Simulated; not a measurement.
# AcAs (antiNiAs): from the first guess to the electronic structure

What volume does AcAs (antiNiAs) take, and is it a metal or an insulator at this level? The pressure is brought towards zero step by step, and the electronic structure follows. The cell was built by placing the elements on the sites of a structure type; the runs don't test whether it is the stable form.

Program: an electronic-structure code. Level of theory: DFT PBEsol, scalar-relativistic, plane waves, PAW. These are calculated values, not measurements.

## Step 1: The system as given

Symmetry: P6_3/mmc, No. 194, hexagonal system. The conventional cell has a = 4.894 Å, b = 4.894 Å, c = 6.821 Å, α = 90.00°, β = 90.00°, γ = 120.00°. Ac (site symmetry -6m2) has 6 As at 3.30 Å as nearest neighbours. As (site symmetry -3m) is surrounded by 6 Ac at 3.30 Å.

Coordinates:

```
CELL_PARAMETERS angstrom
4.89396 0.00000 0.00000
-2.44698 4.23829 0.00000
0.00000 0.00000 6.82098
ATOMIC_POSITIONS crystal
Ac 0.33333 0.66667 0.25000
Ac 0.66667 0.33333 0.75000
As 0.00000 0.00000 0.00000
As 0.00000 0.00000 0.50000
```

## Step 2: At the starting volume (PBEsol, 4×4×4 mesh)

input.yaml reads:

```yaml
crystal:
  lattice:
    - [4.8939569784, 0.0, 0.0]
    - [-2.4469784892, 4.2382910683, 0.0]
    - [0.0, 0.0, 6.8209778942]
  atoms:
    - { symbol: Ac, position: [0.3333333333, 0.6666666667, 0.25] }
    - { symbol: Ac, position: [0.6666666667, 0.3333333333, 0.75] }
    - { symbol: As, position: [0.0, 0.0, 0.0] }
    - { symbol: As, position: [0.0, 0.0, 0.5] }
basis:
  ecutwfc: 600
  ecutrho_ratio: 5
kpoints:
  mp_grid: { grid: [4, 4, 4] }
hamiltonian:
  xc: pbesol
scf:
  occupations: { method: gaussian, width: 0.05 }
output:
  forces: true
  stress: true
  eigenvalues: true
```

Output, cut to the lines that bear on the results:

```text
Warning: RAYON_NUM_THREADS=4 ignored (pool sized by the plan → 4); use --threads N
[...]
Pseudopotentials: kind: paw
Pseudopotential: Ac, paw, valence charge 21, recommended cutoff 590 eV (normal), Ac.paw
Pseudopotential: As, paw, valence charge 15, recommended cutoff 420 eV (normal), As.paw
Functional definition: PBEsol
[...]
Crystal: 4 atoms, lattice volume = 141.481 Å³
Basis set: ecut = 600 eV, 4719 PW (Γ), exchange–correlation on 90×90×128 points (8 copies of the dense FFT grid, shifted against one another)
Bands: 44, of which v1, the nominal top of the filled ones, is band 36 counted from 1 (35 counted from 0)
Symmetry: 24 space group operations
[...]
SCF converged after 8 iterations
Free energy (F): -41347.475552 eV
[...]
E sigma→0 (E₀):  -41347.475537 eV
Entropy (-TS):   -0.000030 eV (-0.007 meV/atom)
Fermi energy:    10.730776 eV
[...]
--- Forces (eV/Å), atoms counted from 1 ---
  atom   1  Ac    -0.00000000     0.00000000     0.00000000
  atom   2  Ac     0.00000000    -0.00000000     0.00000000
  atom   3  As     0.00000000    -0.00000000     0.00000000
  atom   4  As     0.00000000     0.00000000     0.00000000
[...]
--- Stress (GPa, compression-positive) ---
       -8.493483       0.000000       0.000000
       -0.000000      -8.493483       0.000000
        0.000000       0.000000      -1.656190
  P = ⅓ Tr σ = -6.2144 GPa (-62.144 kbar)
--- Band table (eV; the first three rows and the last of 12) ---
[...]
```

Wall time 4.3 s (4 threads of an Arm CPU, shared host); peak memory 0.85 GiB.

In short: volume 35.370 Å³/atom, pressure -6.21 GPa, gap on the mesh 0.24 eV.

## Step 3: Shape and atoms relaxed at this volume (PBEsol, 4×4×4 mesh)

Changes to input.yaml since step 2:

```diff
@@ -23 +23,5 @@
   eigenvalues: true
+relax:
+  f_tol: 0.04
+  max_steps: 40
+  cell: { stress_tol: 0.4, fix: [volume] }
```

Output:

```text
Warning: RAYON_NUM_THREADS=4 ignored (pool sized by the plan → 4); use --threads N
Engine: dft, aarch64-unknown-linux-gnu
[... 4 set-up lines as earlier in the session ...]
  exchange = pbesol_x
  correlation = pbesol_c
Crystal: 4 atoms, lattice volume = 141.481 Å³
Basis set: ecut = 600 eV, 4719 PW (Γ), exchange–correlation on 90×90×128 points (8 copies of the dense FFT grid, shifted against one another)
Bands: 44, of which v1, the nominal top of the filled ones, is band 36 counted from 1 (35 counted from 0)
[... 1 set-up line as earlier in the session ...]
Space group: P63/mmc (ITA 194), of the structure as read, at distance tolerance 5.2e-5 Å
k-points: 12 of 64
Non-local potential: Ac, projectors of the file, l = 0: 3, l = 1: 3, l = 2: 3, l = 3: 3
Non-local potential: As, projectors of the file, l = 0: 2, l = 1: 2, l = 2: 3, l = 3: 1
PAW form: soft (Blöchl's): semilocal exchange-correlation on the pseudo side does not see the compensation charge
PAW frozen core: Ac, regenerated for the run's functional, and the local potential with it (the file was generated under x = pbe(κ = 0.804, μ = 0.2195149727645171), c = pbe(β = 0.06672455060314922))
PAW frozen core: As, regenerated for the run's functional, and the local potential with it (the file was generated under x = pbe(κ = 0.804, μ = 0.2195149727645171), c = pbe(β = 0.06672455060314922))
PAW one-centre angular grid: Ac, 590 points (default); XC on 64 Gauss nodes
PAW one-centre angular grid: As, 590 points (default); XC on 64 Gauss nodes
Initial density: superposition of atomic densities (chi_scale 0.1, normalization cell, long waves kept (reshape's long-wave potential 0.00 eV rms))
Initial wavefunctions: pseudopotential atomic-orbital guess
Functional: x = pbesol(κ = 0.804, μ = 0.12345679012345678), c = pbesol(β = 0.046)
SCF iter   1: F=—  HF=-41349.617579 eV  |F-HF|=—  |Δ(HF+E_count)|=         —  Δρ=4.68e-2  dr2=6.48e0  ethr=3.10e-3  ⟨swp⟩=14.1  Hψ=2903  notcnv=0
preconditioner: auto → Resta (q_TF=auto, 2.438 Å⁻¹)  ε∞=5.9  [insulator: Δε(μ)=0.182 eV  Ē_g=5.658 eV  σ=0.050 eV  W_gap=0.99  n_scr=34 (ndim 8)  ℏωp=12.5 eV  f_vac=0.000  D(μ)=0.12/eV (n_scr^D=0)  ε∞_Penn≈5.9]
SCF iter   2: F=—  HF=-41347.847767 eV  |F-HF|=—  |Δ(HF+E_count)|=    1.77e0  Δρ=2.01e-2  dr2=7.75e-1  ethr=3.10e-3  ⟨swp⟩=4.3  Hψ=1097  notcnv=0  defer=30
SCF iter   3: F=—  HF=-41347.531884 eV  |F-HF|=—  |Δ(HF+E_count)|=   3.16e-1  Δρ=9.67e-3  dr2=1.49e-1  ethr=1.08e-3  ⟨swp⟩=3.5  Hψ=929  notcnv=0  defer=30
SCF iter   4: F=—  HF=-41347.480647 eV  |F-HF|=—  |Δ(HF+E_count)|=   5.12e-2  Δρ=2.56e-3  dr2=2.08e-2  ethr=2.07e-4  ⟨swp⟩=3.6  Hψ=931  notcnv=0  defer=30
SCF iter   5: F=—  HF=-41347.475591 eV  |F-HF|=—  |Δ(HF+E_count)|=   5.06e-3  Δρ=8.55e-4  dr2=1.77e-3  ethr=2.88e-5  ⟨swp⟩=2.0  Hψ=848  notcnv=0  defer=30
SCF iter   6: F=—  HF=-41347.475526 eV  |F-HF|=—  |Δ(HF+E_count)|=   6.44e-5  Δρ=2.01e-4  dr2=7.43e-5  ethr=2.45e-6  ⟨swp⟩=2.0  Hψ=568  notcnv=0  defer=30
SCF iter   7: F=—  HF=-41347.475550 eV  |F-HF|=—  |Δ(HF+E_count)|=   2.41e-5  Δρ=5.40e-5  dr2=6.37e-6  ethr=1.03e-7  ⟨swp⟩=2.0  Hψ=812  notcnv=0  defer=30
SCF iter   8: F=-41347.475552 eV  HF=-41347.475552 eV  |F-HF|=3.36e-8  |Δ(HF+E_count)|=   1.65e-6  Δρ=8.48e-6  dr2=8.89e-8  ethr=1.39e-10  ⟨swp⟩=18.7  Hψ=3541  notcnv=0
SCF 1 converged in 8 iterations: F = -41347.475552 eV  dr2 = 8.89e-8
relax step   1: F+E_penalty+E_count = -41347.47555195 eV  Δ(F+E_penalty+E_count) = +0.000e0 eV  max|allowed force component| = 4.742e-17 eV/Å  Δτ_max = 0.0000 Å  P = -6.214 GPa  Ω = 141.481 Å³  fix = [volume]  reactions: volume -6.214 GPa  (8 SCF iters, dr2 threshold 1.00e-7 eV, accepted)
[... 13 lines left out ...]
relax step   2: F+E_penalty+E_count = -41347.70446697 eV  Δ(F+E_penalty+E_count) = -2.289e-1 eV  max|allowed force component| = 2.331e-17 eV/Å  Δτ_max = 0.0000 Å  P = -5.994 GPa  Ω = 141.481 Å³  energy of the carried Pulay correction = -6.294e-6 eV  fix = [volume]  reactions: volume -5.994 GPa  (6 SCF iters, dr2 threshold 4.00e-7 eV, accepted)
[... 11 lines left out ...]
relax step   3: F+E_penalty+E_count = -41347.85827438 eV  Δ(F+E_penalty+E_count) = -1.538e-1 eV  max|allowed force component| = 9.252e-18 eV/Å  Δτ_max = 0.0000 Å  P = -5.677 GPa  Ω = 141.481 Å³  energy of the carried Pulay correction = -1.276e-5 eV  fix = [volume]  reactions: volume -5.677 GPa  (7 SCF iters, dr2 threshold 4.00e-7 eV, accepted)
[... 10 lines left out ...]
relax step   4: F+E_penalty+E_count = -41347.95731901 eV  Δ(F+E_penalty+E_count) = -9.904e-2 eV  max|allowed force component| = 7.401e-17 eV/Å  Δτ_max = 0.0000 Å  P = -5.640 GPa  Ω = 141.481 Å³  energy of the carried Pulay correction = -1.942e-5 eV  fix = [volume]  reactions: volume -5.640 GPa  (6 SCF iters, dr2 threshold 4.00e-7 eV, accepted)
[... 13 lines left out ...]
relax step   5: F+E_penalty+E_count = -41347.95786970 eV  Δ(F+E_penalty+E_count) = -5.507e-4 eV  max|allowed force component| = 7.401e-17 eV/Å  Δτ_max = 0.0000 Å  P = -5.633 GPa  Ω = 141.481 Å³  fix = [volume]  reactions: volume -5.633 GPa  stress off target by 6.59e-2 GPa on what of the cell is left free  SCF on the basis re-selected at this cell (its energy is not comparable with the rows above)  (8 SCF iters)
basis re-selected at this cell: Δ(F+E_penalty+E_count) = -5.507e-4 eV, ΔP = +0.007 GPa vs the last step (what re-selecting the basis moved, of the pressure what is left beyond the Pulay correction that the steps carried, after the strain that the cell walked since its last selection, with what the two solves' SCF thresholds leave and, on support functions, any second-order correction that the steps lacked; it is no measure of the basis error at this ecutwfc). The dense FFT grid was sized anew with the basis: this SCF ran on 45×45×72 points, the steps before it on 45×45×64, so part of this shift can come from that change (see relax.cell in the input reference). This SCF's stress stands 6.59e-2 GPa from its target on what of the cell is left free (relax.cell.stress_tol is 4.00e-1 GPa) and its largest allowed force component is 7.40e-17 eV/Å (relax.f_tol is 4.00e-2 eV/Å): within both
SCF converged after 8 iterations
Free energy (F): -41347.957870 eV
Harris-Foulkes:  -41347.957870 eV  (|F-HF|=1.46e-10)
Internal energy: -41347.954938 eV  (E = F + TS)
E sigma→0 (E₀):  -41347.956404 eV
Entropy (-TS):   -0.002932 eV (-0.733 meV/atom)
Fermi energy:    10.425439 eV
--- Per-component energies (eV) ---
  E_band       = -1804.698766
  E_kinetic    = 994.381357
  E_local      = -10617.228249  (includes V_loc(G=0)·N_el)
  E_nonlocal   = -69.566851
  E_hartree    = 4452.279828
  E_xc         = -1382.786362
  E_vxc        = -603.335049  (∫ρ·V_xc dr)
  E_paw        = -26544.523979  (= ΣΔE_a)
  E_vpaw       = -413.511297  (= ΣTr[D̂ρ^β])
  E_aug_tail   = 0.001289  (compensation charges beyond the density's cutoff)
  E_ewald      = -8182.920446
  E_core_change = 2.408475  (= ΣΔE_core)
  E_smearing   = -0.002932  (= −TS)
  E_closure    = -0.000000  (closes the sum)
  Σ components = -41347.957870   (vs F -41347.957870, Δ=0.00e0)
--- Forces (eV/Å), atoms counted from 1 ---
  atom   1  Ac    -0.00000000    -0.00000000     0.00000000
  atom   2  Ac    -0.00000000     0.00000000     0.00000000
  atom   3  As    -0.00000000    -0.00000000     0.00000000
  atom   4  As    -0.00000000    -0.00000000    -0.00000000
  max |Σ_I F_I| component: 1.62e-17 eV/Å
--- Stress (GPa, compression-positive) ---
       -5.666151       0.000000       0.000000
       -0.000000      -5.666151       0.000000
        0.000000       0.000000      -5.567261
  P = ⅓ Tr σ = -5.6332 GPa (-56.332 kbar)
--- Band table (eV; the first three rows and the last of 12) ---
  k-point 0: bands = ["-64.0660", "-64.0660", "-64.0660", "-64.0660", "-64.0546", "-64.0546", "-64.0466", "-64.0466", "-64.0466", "-64.0466", "-24.8751", "-24.8650", "-23.9154", "-23.9154", "-23.9149", "-23.9149", "-23.9130", "-23.9113", "-23.8988", "-23.8988", "-23.8988", "-23.8988", "-4.8905", "-4.4366", "-4.4366", "-4.4148", "-4.4148", "-4.4032", "0.3072", "1.6282", "6.6829", "9.0955", "9.0955", "9.5672", "9.5672", "10.7206", "11.1440", "11.4008", "12.0134", "12.0134", "12.5635", "12.5635", "12.6379", "14.8386"]
[... 3 lines left out ...]
--- Relaxed structure (4 steps of the walk, 4 accepted, 1 SCFs on fresh bases) ---
  F+E_penalty+E_count = -41347.95786970 eV   max|allowed force component| = 7.401e-17 eV/Å   (the final SCF, on the basis selected at the relaxed cell)
  cell:  # Å, volume = 141.4808 Å³
    - [4.5609861537070815, 0.0, 0.0]
    - [-2.2804930768535407, 3.949929875419409, 0.0]
    - [0.0, 0.0, 7.853250107721881]
  atoms:
    - { symbol: Ac, position: [0.3333333333333333, 0.6666666666666667, 0.24999999999999994] }
    - { symbol: Ac, position: [0.6666666666666666, 0.3333333333333333, 0.75] }
    - { symbol: As, position: [1.274425617580569e-35, -3.9997715096554323e-35, 1.1764747263639476e-36] }
    - { symbol: As, position: [1.48867512711153e-35, -4.4731172504430576e-35, 0.4999999999999999] }
```

Run time: 19 s. Hardware: 4 threads of an Arm CPU, shared host; peak memory 0.9 GiB.

The steps of the relaxation:

```
step  energy from step 1 (meV/atom)  largest force component (eV/Å)  pressure (GPa)  volume (Å³/atom)
   1                            0.0                           0.000           -6.21            35.370
   2                          -57.2                           0.000           -5.99            35.370
   3                          -95.7                           0.000           -5.68            35.370
   4                         -120.4                           0.000           -5.64            35.370
   5                         -120.6                           0.000           -5.63            35.370
```

Step 1 is the start. Step 5 repeats the geometry before it on a plane-wave basis chosen anew for the final cell, which shifts the energy by -0.1 meV/atom. The run keeps the 24 symmetry operations that it found, so it can't reach a distortion that breaks them.

Result: volume 35.370 Å³/atom, pressure -5.63 GPa, metallic.

## Step 4: Next volume: 34.042 Å³/atom, shape and atoms relaxed (PBEsol, 4×4×4 mesh)

Changes to input.yaml since step 3:

```diff
@@ -2,5 +2,5 @@
   lattice:
-    - [4.8939569784, 0.0, 0.0]
-    - [-2.4469784892, 4.2382910683, 0.0]
-    - [0.0, 0.0, 6.8209778942]
+    - [4.5031608159, 0.0, 0.0]
+    - [-2.2515804079, 3.8998516639, 0.0]
+    - [0.0, 0.0, 7.7536846135]
   atoms:
```

Output:

```text
Warning: RAYON_NUM_THREADS=4 ignored (pool sized by the plan → 4); use --threads N
[... 7 set-up lines as earlier in the session ...]
Crystal: 4 atoms, lattice volume = 136.168 Å³
Basis set: ecut = 600 eV, 4465 PW (Γ), exchange–correlation on 90×90×144 points (8 copies of the dense FFT grid, shifted against one another)
Bands: 44, of which v1, the nominal top of the filled ones, is band 36 counted from 1 (35 counted from 0)
[... 1 set-up line as earlier in the session ...]
Space group: P63/mmc (ITA 194), of the structure as read, at distance tolerance 5.1e-5 Å
k-points: 12 of 64
[... 10 set-up lines as earlier in the session ...]
SCF iter   1: F=—  HF=-41349.744306 eV  |F-HF|=—  |Δ(HF+E_count)|=         —  Δρ=4.39e-2  dr2=4.35e0  ethr=3.10e-3  ⟨swp⟩=13.8  Hψ=2942  notcnv=0  defer=7
preconditioner: auto → Resta (q_TF=auto, 2.453 Å⁻¹)  ε∞=3.2  [insulator: Δε(μ)=0.171 eV  Ē_g=11.277 eV  σ=0.050 eV  W_gap=0.86  n_scr=36 (ndim 8)  ℏωp=16.8 eV  f_vac=0.000  D(μ)=1.47/eV (n_scr^D=2)  ε∞_Penn≈3.2]
SCF iter   2: F=—  HF=-41348.390481 eV  |F-HF|=—  |Δ(HF+E_count)|=    1.35e0  Δρ=1.97e-2  dr2=6.24e-1  ethr=3.10e-3  ⟨swp⟩=4.5  Hψ=1098  notcnv=0  defer=30
SCF iter   3: F=—  HF=-41348.155475 eV  |F-HF|=—  |Δ(HF+E_count)|=   2.35e-1  Δρ=9.23e-3  dr2=1.31e-1  ethr=8.66e-4  ⟨swp⟩=3.8  Hψ=939  notcnv=0  defer=30
SCF iter   4: F=—  HF=-41348.119523 eV  |F-HF|=—  |Δ(HF+E_count)|=   3.60e-2  Δρ=1.75e-3  dr2=8.70e-3  ethr=1.82e-4  ⟨swp⟩=3.6  Hψ=939  notcnv=0  defer=30
SCF iter   5: F=—  HF=-41348.118337 eV  |F-HF|=—  |Δ(HF+E_count)|=   1.19e-3  Δρ=7.28e-4  dr2=8.84e-4  ethr=1.21e-5  ⟨swp⟩=2.0  Hψ=786  notcnv=0  defer=30
SCF iter   6: F=—  HF=-41348.118616 eV  |F-HF|=—  |Δ(HF+E_count)|=   2.79e-4  Δρ=1.23e-4  dr2=1.76e-5  ethr=1.23e-6  ⟨swp⟩=2.0  Hψ=581  notcnv=0  defer=30
SCF iter   7: F=—  HF=-41348.118778 eV  |F-HF|=—  |Δ(HF+E_count)|=   1.62e-4  Δρ=2.60e-5  dr2=8.64e-7  ethr=2.44e-8  ⟨swp⟩=2.0  Hψ=797  notcnv=0  defer=30
SCF iter   8: F=-41348.118778 eV  HF=-41348.118778 eV  |F-HF|=1.72e-9  |Δ(HF+E_count)|=   7.18e-7  Δρ=3.62e-6  dr2=1.56e-8  ethr=1.39e-10  ⟨swp⟩=19.2  Hψ=3491  notcnv=0
SCF 1 converged in 8 iterations: F = -41348.118778 eV  dr2 = 1.56e-8
relax step   1: F+E_penalty+E_count = -41348.11877844 eV  Δ(F+E_penalty+E_count) = +0.000e0 eV  max|allowed force component| = 1.677e-17 eV/Å  Δτ_max = 0.0000 Å  P = -4.010 GPa  Ω = 136.168 Å³  fix = [volume]  reactions: volume -4.010 GPa  (8 SCF iters, dr2 threshold 1.00e-7 eV, accepted)
Initial density: handed on by an earlier stage of this run
Initial wavefunctions: pseudopotential atomic-orbital guess (no wavefunctions were taken with the density)
iter 1 solved again at ethr=7.70e-8 eV; its pass at ethr=3.10e-3 eV (dr2=5.55e-5 eV) is discarded
SCF iter   1: F=—  HF=-41348.118620 eV  |F-HF|=—  |Δ(HF+E_count)|=         —  Δρ=3.58e-6  dr2=1.54e-8  ethr=7.70e-8  ⟨swp⟩=4.2  Hψ=4305  notcnv=0
preconditioner: auto → LDOS  [insulator: Δε(μ)=0.245 eV  Ē_g=11.383 eV  σ=0.050 eV  W_gap=0.75  n_scr=36 (ndim 8)  ℏωp=16.8 eV  f_vac=0.016  D(μ)=2.35/eV (n_scr^D=10)  ε∞_Penn≈3.2  β→1.0]
SCF iter   2: F=—  HF=-41348.118778 eV  |F-HF|=—  |Δ(HF+E_count)|=   1.58e-4  Δρ=1.25e-6  dr2=2.36e-9  ethr=3.56e-12  ⟨swp⟩=10.0  Hψ=3627  notcnv=0
SCF iter   3: F=-41348.118778 eV  HF=-41348.118778 eV  |F-HF|=5.97e-10  |Δ(HF+E_count)|=   4.16e-9  Δρ=4.93e-7  dr2=3.35e-10  ethr=3.27e-12  ⟨swp⟩=4.9  Hψ=1815  notcnv=0
SCF 2 converged in 3 iterations: F = -41348.118778 eV  dr2 = 3.35e-10
relax step   2: F+E_penalty+E_count = -41348.11877845 eV  Δ(F+E_penalty+E_count) = -5.137e-9 eV  max|allowed force component| = 9.252e-18 eV/Å  Δτ_max = 0.0000 Å  P = -4.010 GPa  Ω = 136.168 Å³  fix = [volume]  reactions: volume -4.010 GPa  stress off target by 2.23e-1 GPa on what of the cell is left free  SCF on the basis re-selected at this cell (its energy is not comparable with the rows above)  (3 SCF iters)
basis re-selected at this cell: Δ(F+E_penalty+E_count) = -5.137e-9 eV, ΔP = -0.000 GPa vs the last step (what re-selecting the basis moved, of the pressure what is left beyond the Pulay correction that the steps carried, after the strain that the cell walked since its last selection, with what the two solves' SCF thresholds leave and, on support functions, any second-order correction that the steps lacked; it is no measure of the basis error at this ecutwfc). This SCF's stress stands 2.23e-1 GPa from its target on what of the cell is left free (relax.cell.stress_tol is 4.00e-1 GPa) and its largest allowed force component is 9.25e-18 eV/Å (relax.f_tol is 4.00e-2 eV/Å): within both
SCF converged after 3 iterations
Free energy (F): -41348.118778 eV
Harris-Foulkes:  -41348.118778 eV  (|F-HF|=5.97e-10)
Internal energy: -41348.115845 eV  (E = F + TS)
E sigma→0 (E₀):  -41348.117312 eV
Entropy (-TS):   -0.002933 eV (-0.733 meV/atom)
Fermi energy:    10.938777 eV
--- Per-component energies (eV) ---
  E_band       = -1763.890029
  E_kinetic    = 997.152472
  E_local      = -10450.340262  (includes V_loc(G=0)·N_el)
  E_nonlocal   = -69.232716
  E_hartree    = 4388.515645
  E_xc         = -1384.091668
  E_vxc        = -605.058981  (∫ρ·V_xc dr)
  E_paw        = -26544.531354  (= ΣΔE_a)
  E_vpaw       = -413.444055  (= ΣTr[D̂ρ^β])
  E_aug_tail   = 0.001344  (compensation charges beyond the density's cutoff)
  E_ewald      = -8287.997781
  E_core_change = 2.408475  (= ΣΔE_core)
  E_smearing   = -0.002933  (= −TS)
  E_closure    = -0.000000  (closes the sum)
  Σ components = -41348.118778   (vs F -41348.118778, Δ=0.00e0)
--- Forces (eV/Å), atoms counted from 1 ---
  atom   1  Ac     0.00000000    -0.00000000    -0.00000000
  atom   2  Ac    -0.00000000     0.00000000     0.00000000
  atom   3  As    -0.00000000     0.00000000     0.00000000
  atom   4  As     0.00000000     0.00000000    -0.00000000
  max |Σ_I F_I| component: 2.31e-18 eV/Å
--- Stress (GPa, compression-positive) ---
       -4.121823       0.000000      -0.000000
        0.000000      -4.121823      -0.000000
       -0.000000      -0.000000      -3.787294
  P = ⅓ Tr σ = -4.0103 GPa (-40.103 kbar)
--- Band table (eV; the first three rows and the last of 12) ---
  k-point 0: bands = ["-63.3977", "-63.3977", "-63.3977", "-63.3977", "-63.3854", "-63.3854", "-63.3778", "-63.3778", "-63.3777", "-63.3777", "-24.2329", "-24.2204", "-23.4056", "-23.4056", "-23.4049", "-23.4049", "-23.4029", "-23.4009", "-23.3870", "-23.3870", "-23.3869", "-23.3869", "-4.3533", "-3.8081", "-3.8081", "-3.7838", "-3.7838", "-3.7772", "0.7054", "2.1858", "7.0733", "9.5486", "9.5486", "10.0294", "10.0294", "11.2416", "11.7498", "11.8858", "12.5272", "12.5272", "13.1030", "13.1030", "13.1538", "15.5040"]
[... 3 lines left out ...]
--- Relaxed structure (1 steps of the walk, 1 accepted, 1 SCFs on fresh bases) ---
  F+E_penalty+E_count = -41348.11877845 eV   max|allowed force component| = 9.252e-18 eV/Å   (the final SCF, on the basis selected at the relaxed cell)
  cell:  # Å, volume = 136.1676 Å³
    - [4.503160815902275, -2.886735208317163e-11, 0.0]
    - [-2.2515804079261375, 3.8998516639124636, 0.0]
    - [0.0, 0.0, 7.7536846135]
  atoms:
    - { symbol: Ac, position: [0.3333333333333333, 0.6666666666666667, 0.25000000000000006] }
    - { symbol: Ac, position: [0.6666666666666667, 0.3333333333333333, 0.7500000000000001] }
    - { symbol: As, position: [0.0, 0.0, 0.0] }
    - { symbol: As, position: [0.0, 0.0, 0.5000000000000001] }
```

Wall time 6.9 s (4 threads of an Arm CPU, shared host); peak memory 0.86 GiB.

Step by step:

```csv
step,energy from step 1 (meV/atom),largest force component (eV/Å),pressure (GPa),volume (Å³/atom)
1,0.0,0.000,-4.01,34.042
2,0.0,0.000,-4.01,34.042
```

Step 1 is the start. Step 2 repeats the geometry before it on a plane-wave basis chosen anew for the final cell, which leaves the energy as it was.

Result: volume 34.042 Å³/atom, pressure -4.01 GPa, no gap.

(Part 1 of 3 ends here.)
